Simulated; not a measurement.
# 4 H2O + 1 CH3OH in a periodic box: molecular dynamics, part 2 of 3

The plan is to see how the packed molecules move, order and perhaps react. The start is relaxed first. Runs: 300 steps of 0.5 fs under a Langevin thermostat at 300 K; 400 steps of 0.5 fs under a Langevin thermostat at 300 K. The molecules were packed at random to 1.027 g/cm³.

DFT PBE+D3(BJ), plane waves, PAW, scalar-relativistic, no spin polarisation. The steps go on from the part before.

## Step 5: The log goes on: dynamics from the start

Output, continued, shortened:

```text
md step    11: t =     5.50 fs  T =   209.4 K  F+E_penalty+E_count = -3281.11180192 eV  E_kin = 0.487095 eV  (5 SCF iters)
[...]
md step    27: t =    13.50 fs  T =   225.4 K  F+E_penalty+E_count = -3281.07526924 eV  E_kin = 0.524490 eV  (5 SCF iters)
[...]
md step    43: t =    21.50 fs  T =   241.7 K  F+E_penalty+E_count = -3280.96503673 eV  E_kin = 0.562417 eV  (5 SCF iters)
[...]
  atom   3  H      0.21482940     0.02298463    -0.42952007
  atom   4  O      0.02762944    -0.81148907     0.15944975
  atom   5  H     -1.10521560     0.23739480     0.13724510
  atom   6  H      0.88301665     0.50050584    -0.60007212
  atom   7  O      1.39252335     0.70894738    -0.62514030
  atom   8  H     -0.74202424    -0.56301794     0.96021197
[...]
--- MD trajectory: 300 steps, t = 0.0 → 150.0 fs ---
  final state: T = 322.3 K   F+E_penalty+E_count = -3280.88870620 eV   E_kin = 0.749815 eV
```

It took 5.9 min on 1 thread of Arm Neoverse N1, shared host; peak memory 0.32 GiB.

## Step 6: What the atoms did

The trajectory, every 16 steps (energies from step 0); msd is the mean square displacement from the start, the centre of mass held:

| time (fs) | T (K) | potential energy change (meV/atom) | msd H (Å²) | msd O (Å²) | msd C (Å²) |
| --- | --- | --- | --- | --- | --- |
| 0.0 | 283 | 0.0 | 0.000 | 0.000 | 0.000 |
| 8.0 | 179 | 13.8 | 0.015 | 0.002 | 0.001 |
| 16.0 | 219 | 13.8 | 0.032 | 0.007 | 0.006 |
| 24.0 | 244 | 21.2 | 0.057 | 0.015 | 0.013 |
| 32.0 | 213 | 24.9 | 0.075 | 0.030 | 0.024 |
| 40.0 | 237 | 29.5 | 0.102 | 0.043 | 0.032 |
| 48.0 | 271 | 27.6 | 0.112 | 0.059 | 0.045 |
| 56.0 | 211 | 31.1 | 0.134 | 0.074 | 0.040 |
| 64.0 | 164 | 37.2 | 0.137 | 0.088 | 0.044 |
| 72.0 | 164 | 39.2 | 0.139 | 0.089 | 0.043 |
| 80.0 | 213 | 32.8 | 0.123 | 0.092 | 0.056 |
| 88.0 | 264 | 27.4 | 0.118 | 0.103 | 0.046 |
| 96.0 | 327 | 28.8 | 0.131 | 0.115 | 0.038 |
| 104.0 | 231 | 42.0 | 0.156 | 0.128 | 0.021 |
| 112.0 | 305 | 36.1 | 0.146 | 0.134 | 0.030 |
| 120.0 | 280 | 35.1 | 0.156 | 0.139 | 0.031 |
| 128.0 | 271 | 36.5 | 0.157 | 0.146 | 0.020 |
| 136.0 | 319 | 31.1 | 0.167 | 0.146 | 0.015 |
| 144.0 | 250 | 31.6 | 0.164 | 0.154 | 0.019 |
| 150.0 | 322 | 23.2 | 0.177 | 0.155 | 0.035 |

time (fs), T (K) and a bar:
```
      0.0        283 #######################
      6.5        204 ########
     13.0        210 #########
     19.5        224 ############
     26.0        227 ############
     32.5        217 ###########
     39.0        250 #################
     45.5        258 ##################
     52.0        193 ######
     58.5        168 ##
     65.0        158 
     71.5        169 ##
     78.5        218 ###########
     85.0        255 ##################
     91.5        253 #################
     98.0        263 ###################
    104.5        236 ##############
    111.0        286 #######################
    117.5        256 ##################
    124.0        247 ################
    130.5        232 #############
    137.0        310 ############################
    143.5        286 #######################
    150.0        322 ##############################
```

Pair distribution over the second half of the run:

| r (Å) | g H–H | g O–H | g O–O |
| --- | --- | --- | --- |
| 0.68 | 0.00 | 0.00 | 0.00 |
| 0.84 | 0.00 | 1.28 | 0.00 |
| 1.00 | 0.00 | 11.14 | 0.00 |
| 1.16 | 0.00 | 0.39 | 0.00 |
| 1.32 | 0.05 | 0.00 | 0.00 |
| 1.48 | 1.26 | 0.01 | 0.00 |
| 1.64 | 1.05 | 1.01 | 0.00 |
| 1.80 | 1.07 | 1.16 | 0.00 |
| 1.96 | 0.62 | 0.82 | 0.00 |
| 2.12 | 1.48 | 1.01 | 0.00 |
| 2.28 | 1.73 | 0.49 | 0.00 |
| 2.44 | 1.18 | 0.51 | 0.00 |
| 2.60 | 0.62 | 0.74 | 2.26 |

First peaks of g(r) (not always the tallest), and, where a minimum follows, the mean number of second-named atoms round a first-named one up to the next minimum:

| pair | peak (Å) | height | minimum (Å) | neighbours |
| --- | --- | --- | --- | --- |
| H–H | 1.56 | 1.5 | 1.96 | 1.4 |
| O–H | 1.00 | 11.1 | 1.24 | 1.8 |

Maxima of the velocity power spectrum (cm⁻¹, relative height; resolution about 440 cm⁻¹): 280 (100), 890 (47), 2390 (80).

## Step 7: Frames from the trajectory

Positions (Å) and forces (eV/Å):

```xyz
18
Lattice="5.521 0.000 0.000 0.000 5.521 0.000 0.000 0.000 5.521" Properties=species:S:1:pos:R:3:forces:R:3 pbc="T T T" time_fs=25.0 T=230 dE=0.4135
O     4.702    4.810    5.066   -0.191    0.330    1.180
H     4.977    5.555    5.682   -0.576   -0.353   -0.254
H     5.364    4.800    4.366    0.421    0.059   -0.682
O    -0.809    1.131    1.625   -0.095    1.285   -0.524
H    -1.552    1.859    1.537    1.272   -0.913    0.415
H     0.020    1.673    1.597   -0.700   -0.499    0.120
O     3.107    3.302    1.715   -0.833   -0.918    0.253
H     3.608    3.848    1.116    0.885    0.961   -0.662
H     2.335    3.049    1.093    0.034    0.294    0.286
O     1.252    3.035    5.495   -1.331   -0.128    0.643
H     1.601    3.729    4.883   -0.092    0.168   -0.241
H     0.321    3.388    5.714    1.298   -0.180   -0.580
C     2.127    0.628    3.262    0.712   -1.099   -0.055
O     1.609   -0.723    3.478   -0.744    1.359    0.765
H     1.571    1.238    3.947    0.101    0.651    0.579
H     2.137   -1.274    2.908    0.880   -1.151   -1.065
H     3.244    0.613    3.375   -0.921    0.255    0.292
H     1.898    0.970    2.250   -0.121   -0.121   -0.470
18
Lattice="5.521 0.000 0.000 0.000 5.521 0.000 0.000 0.000 5.521" Properties=species:S:1:pos:R:3:forces:R:3 pbc="T T T" time_fs=50.0 T=245 dE=0.5495
O     4.723    4.768    5.036   -0.087    1.496    0.718
H     4.820    5.607    5.590   -0.346   -0.830    0.200
H     5.340    5.010    4.322    0.243   -0.458   -0.672
O    -0.761    1.202    1.687    0.558    0.688    0.436
H    -1.657    1.596    1.871    0.790    0.135   -0.279
H    -0.113    1.944    1.891   -1.071   -1.150   -0.511
O     2.963    3.250    1.623    0.744    0.434    0.957
H     3.564    3.755    1.050    0.127    0.112   -0.040
H     2.154    3.140    1.076   -0.876   -0.187   -0.452
O     0.999    2.955    5.566   -0.608    1.003   -0.978
H     1.559    3.485    4.916   -0.667   -0.363    0.411
H     0.128    3.529    5.493    1.300   -0.620    0.234
C     2.147    0.648    3.347   -1.293   -0.741   -0.996
O     1.634   -0.704    3.511    0.260   -0.438   -0.552
H     1.577    1.318    3.993    0.065   -0.036    0.349
H     2.154   -1.291    2.849   -0.527    0.698    0.617
H     3.185    0.597    3.586    0.995    0.458    0.153
H     1.934    0.980    2.296    0.393   -0.199    0.404
18
Lattice="5.521 0.000 0.000 0.000 5.521 0.000 0.000 0.000 5.521" Properties=species:S:1:pos:R:3:forces:R:3 pbc="T T T" time_fs=75.0 T=338 dE=0.4306
O     4.673    4.794    5.085    0.517    0.914   -0.135
H     4.819    5.565    5.691   -0.406   -0.110    0.635
H     5.351    5.045    4.411   -0.317   -0.577   -0.350
O    -0.692    1.110    1.718   -0.421   -0.165    0.042
H    -1.547    1.593    1.762   -0.051    0.011    0.018
H    -0.062    1.843    1.733    0.349   -0.019   -0.201
O     2.853    3.207    1.719   -0.663    0.004   -1.011
H     3.453    3.695    1.126    0.184    0.175    0.106
H     2.035    3.087    1.077    0.542    0.027    0.871
O     0.821    2.887    5.582    0.572    0.467   -0.813
H     1.320    3.346    4.849    0.068   -0.373    0.332
H     0.049    3.531    5.527   -0.180   -0.037    0.444
C     2.103    0.584    3.395   -0.966    1.673    0.354
O     1.616   -0.720    3.526    0.436   -1.703    0.004
H     1.501    1.194    4.139    0.718   -0.275   -0.865
H     2.178   -1.298    2.911   -0.565    0.178    0.265
H     3.170    0.733    3.585    0.120   -0.397    0.201
H     1.881    0.929    2.367    0.065    0.207    0.104
18
Lattice="5.521 0.000 0.000 0.000 5.521 0.000 0.000 0.000 5.521" Properties=species:S:1:pos:R:3:forces:R:3 pbc="T T T" time_fs=100.0 T=253 dE=0.6046
O     4.686    4.881    5.143   -0.431   -1.322   -1.044
H     4.858    5.506    5.839   -0.069    0.995    1.152
H     5.380    4.995    4.469    0.054    0.044   -0.301
O    -0.606    0.916    1.726   -0.127   -1.919    1.214
H    -1.327    1.518    1.841   -1.273    1.112    0.118
H    -0.015    1.334    1.134    1.429    1.491   -1.095
O     2.817    3.174    1.759   -0.999    0.309   -1.717
H     3.321    3.840    1.240    0.175   -0.217    0.195
H     1.998    3.056    1.087    1.111   -0.148    1.065
O     0.779    2.834    5.527    0.696    0.268   -0.097
H     1.161    3.364    4.768    0.102   -0.388    0.270
H     0.087    3.493    5.773   -0.458    0.078   -0.071
C     2.035    0.537    3.371    1.449    0.760    0.885
O     1.660   -0.832    3.572   -1.165    0.846    0.873
H     1.495    1.224    4.079    0.068   -0.814   -0.660
H     2.142   -1.352    2.907    0.413   -0.766   -0.640
H     3.133    0.639    3.656   -0.959   -0.043   -0.454
H     1.875    0.886    2.330   -0.015   -0.285    0.307
18
Lattice="5.521 0.000 0.000 0.000 5.521 0.000 0.000 0.000 5.521" Properties=species:S:1:pos:R:3:forces:R:3 pbc="T T T" time_fs=125.0 T=255 dE=0.6258
O     4.600    4.865    5.113   -0.292   -0.106   -0.232
H     4.652    5.487    5.870    0.123    0.207    0.277
H     5.104    5.282    4.390    0.022   -0.235    0.001
O    -0.528    0.880    1.801    0.394   -2.026   -0.019
H    -1.164    1.478    2.140   -1.443    1.409    0.411
H     0.089    1.410    1.312    0.833    0.987   -0.656
O     2.900    3.186    1.612    2.099    1.069    0.976
H     3.256    4.008    1.194   -0.071   -0.706    0.198
H     2.098    3.038    1.138   -1.910   -0.483   -1.171
O     0.773    2.836    5.460   -0.832   -1.322    1.097
H     1.342    3.375    4.922    0.973    0.966   -1.094
H    -0.049    3.380    5.395   -0.123    0.276    0.166
C     2.071    0.512    3.348   -0.167   -2.053   -1.291
O     1.671   -0.887    3.611   -0.478    1.374    1.081
H     1.452    1.145    3.930   -0.736    0.572    0.832
H     2.066   -1.529    2.997    0.676    0.168   -0.775
H     3.104    0.698    3.576    0.672   -0.166    0.278
H     1.849    0.721    2.293    0.261    0.070   -0.080
18
Lattice="5.521 0.000 0.000 0.000 5.521 0.000 0.000 0.000 5.521" Properties=species:S:1:pos:R:3:forces:R:3 pbc="T T T" time_fs=150.0 T=322 dE=0.4178
O     4.436    4.809    5.239    0.261    0.568    1.559
H     4.795    5.407    6.000   -0.519   -0.271   -0.810
H     4.879    5.133    4.444    0.215    0.023   -0.429
O    -0.470    0.991    1.780    0.028   -0.811    0.159
H    -1.311    1.417    1.955   -1.105    0.237    0.137
H     0.037    1.744    1.478    0.883    0.500   -0.600
O     2.881    3.224    1.534    1.393    0.709   -0.625
H     3.419    3.728    0.835   -0.742   -0.563    0.960
H     2.018    3.119    1.075   -0.552   -0.209   -0.355
O     0.748    2.925    5.438   -0.859   -0.298    0.778
H     1.295    3.391    4.777    0.034    0.504   -0.400
H    -0.090    3.504    5.476    1.003   -0.331   -0.300
C     2.137    0.409    3.260   -0.533   -0.500   -1.104
O     1.686   -0.925    3.500    0.755   -1.186   -0.365
H     1.522    1.127    3.789   -0.326    0.129    0.235
H     2.286   -1.472    2.838   -1.121    0.562    0.873
H     3.159    0.502    3.602    0.541    0.253   -0.148
H     1.968    0.516    2.159    0.644    0.684    0.435
```

Reading of run 1. Against a set 300 K the second half averages 277 K with a spread of 37 K (in equilibrium 18 atoms would scatter by about 58 K, over a far longer run). Over the second half H atoms stand 0.4 Å (root mean square) from where they began, and the farthest move is 0.8 Å.

## Step 8: Run 2

400 steps of 0.5 fs under a Langevin thermostat at 300 K, starting from the last frame of an earlier run, with new velocities. H is given a mass of 2.014 u.

input.yaml reads:

```yaml
accuracy: low
crystal:
  lattice:
    - [5.521131, 0.0, 0.0]
    - [0.0, 5.521131, 0.0]
    - [0.0, 0.0, 5.521131]
  atoms:
    - { symbol: O, position: [0.80348429, 0.8710975, 0.94881032] }
    - { symbol: H, position: [0.86852674, 0.97927909, 1.08665789] }
    - { symbol: H, position: [0.88364867, 0.9297527, 0.80498263] }
    - { symbol: O, position: [-0.08518684, 0.17941458, 0.32235285] }
    - { symbol: H, position: [-0.23748727, 0.25659659, 0.35410993] }
    - { symbol: H, position: [0.00673523, 0.31582118, 0.26760822] }
    - { symbol: O, position: [0.52179607, 0.58385003, 0.27788507] }
    - { symbol: H, position: [0.61918924, 0.67517319, 0.15129739] }
    - { symbol: H, position: [0.36549077, 0.56487875, 0.1947039] }
    - { symbol: O, position: [0.13553014, 0.52970743, 0.98495722] }
    - { symbol: H, position: [0.23452617, 0.61411616, 0.8652322] }
    - { symbol: H, position: [-0.01627794, 0.63457801, 0.9918426] }
    - { symbol: C, position: [0.38702493, 0.07402134, 0.5904043] }
    - { symbol: O, position: [0.30536182, -0.16748234, 0.63400513] }
    - { symbol: H, position: [0.27570121, 0.20420939, 0.68635511] }
    - { symbol: H, position: [0.41399494, -0.26667623, 0.51399758] }
    - { symbol: H, position: [0.57209682, 0.09089239, 0.65232452] }
    - { symbol: H, position: [0.35644084, 0.09355203, 0.39100731] }
basis:
  ecutwfc: 420.0
kpoints:
  mp_grid: { grid: [1, 1, 1] }
hamiltonian:
  xc: pbe
  dispersion: d3bj
scf:
  occupations: { method: fermi_dirac, width: 0.02 }
  lower_state_search: "off"
md:
  timestep: 0.5
  n_steps: 400
  ensemble: nvt_langevin
  temperature: 300.0
  initial_velocities: maxwell_boltzmann
  seed: 62981
  friction: 0.05
  masses: [{ species: H, mass: 2.014 }]
```

Launch:

```bash
> dft run input.yaml --threads 1 --pin off --max-ram 3072MiB --backend cpu --events-out ev --progress --plain --runs-dir out
```

The log of the run, shortened:

```text
Warning: md: disabling space-group detection — thermal motion breaks the input geometry's symmetry, so no spatial operation reduces the k-mesh or symmetrises the density; time reversal is kept, so that k and −k are solved as one point where they differ and the mesh holds both, and exact [...]
Warning: RAYON_NUM_THREADS=1 ignored (pool sized by the plan → 1); use --threads N
[...]
[... 3 set-up lines as earlier in the session ...]
[...]
md step     0: t =     0.00 fs  T =   283.3 K  F+E_penalty+E_count = -3280.88870612 eV  E_kin = 0.659226 eV  (8 SCF iters)
[...]
md step     3: t =     1.50 fs  T =   241.8 K  F+E_penalty+E_count = -3280.87156527 eV  E_kin = 0.562585 eV  (7 SCF iters)
[...]
md step     6: t =     3.00 fs  T =   237.3 K  F+E_penalty+E_count = -3280.85469093 eV  E_kin = 0.552144 eV  (6 SCF iters)
[...]
md step     9: t =     4.50 fs  T =   207.2 K  F+E_penalty+E_count = -3280.76846003 eV  E_kin = 0.481982 eV  (6 SCF iters)
md step    10: t =     5.00 fs  T =   196.0 K  F+E_penalty+E_count = -3280.73716218 eV  E_kin = 0.455925 eV  (7 SCF iters)
md step    11: t =     5.50 fs  T =   199.8 K  F+E_penalty+E_count = -3280.72527081 eV  E_kin = 0.464920 eV  (6 SCF iters)
```

## Step 9: More of the same log: dynamics from the last frame of the run before

The log, continued, shortened:

```text
md step    12: t =     6.00 fs  T =   206.8 K  F+E_penalty+E_count = -3280.73389464 eV  E_kin = 0.481225 eV  (6 SCF iters)
[...]
md step    28: t =    14.00 fs  T =   279.3 K  F+E_penalty+E_count = -3280.66527066 eV  E_kin = 0.649873 eV  (6 SCF iters)
[...]
md step    44: t =    22.00 fs  T =   331.4 K  F+E_penalty+E_count = -3280.68412912 eV  E_kin = 0.770981 eV  (6 SCF iters)
[...]
  atom   3  H      0.09630213    -0.33562394    -0.67450257
  atom   4  O     -0.90673662     1.45500451    -0.39641927
  atom   5  H      0.20751735    -0.61339042     0.12815964
  atom   6  H      0.29391646    -0.56670858    -0.05865292
  atom   7  O      0.58260112     0.56516772    -0.15344116
  atom   8  H     -0.62846752    -0.68703098     0.31580721
[...]
--- MD trajectory: 400 steps, t = 0.0 → 200.0 fs ---
  final state: T = 268.0 K   F+E_penalty+E_count = -3280.69195353 eV   E_kin = 0.623662 eV
```

Wall time 8.3 min (1 thread of Arm Neoverse N1, shared host); peak memory 0.33 GiB.

(Continued in part 3 of 3.)
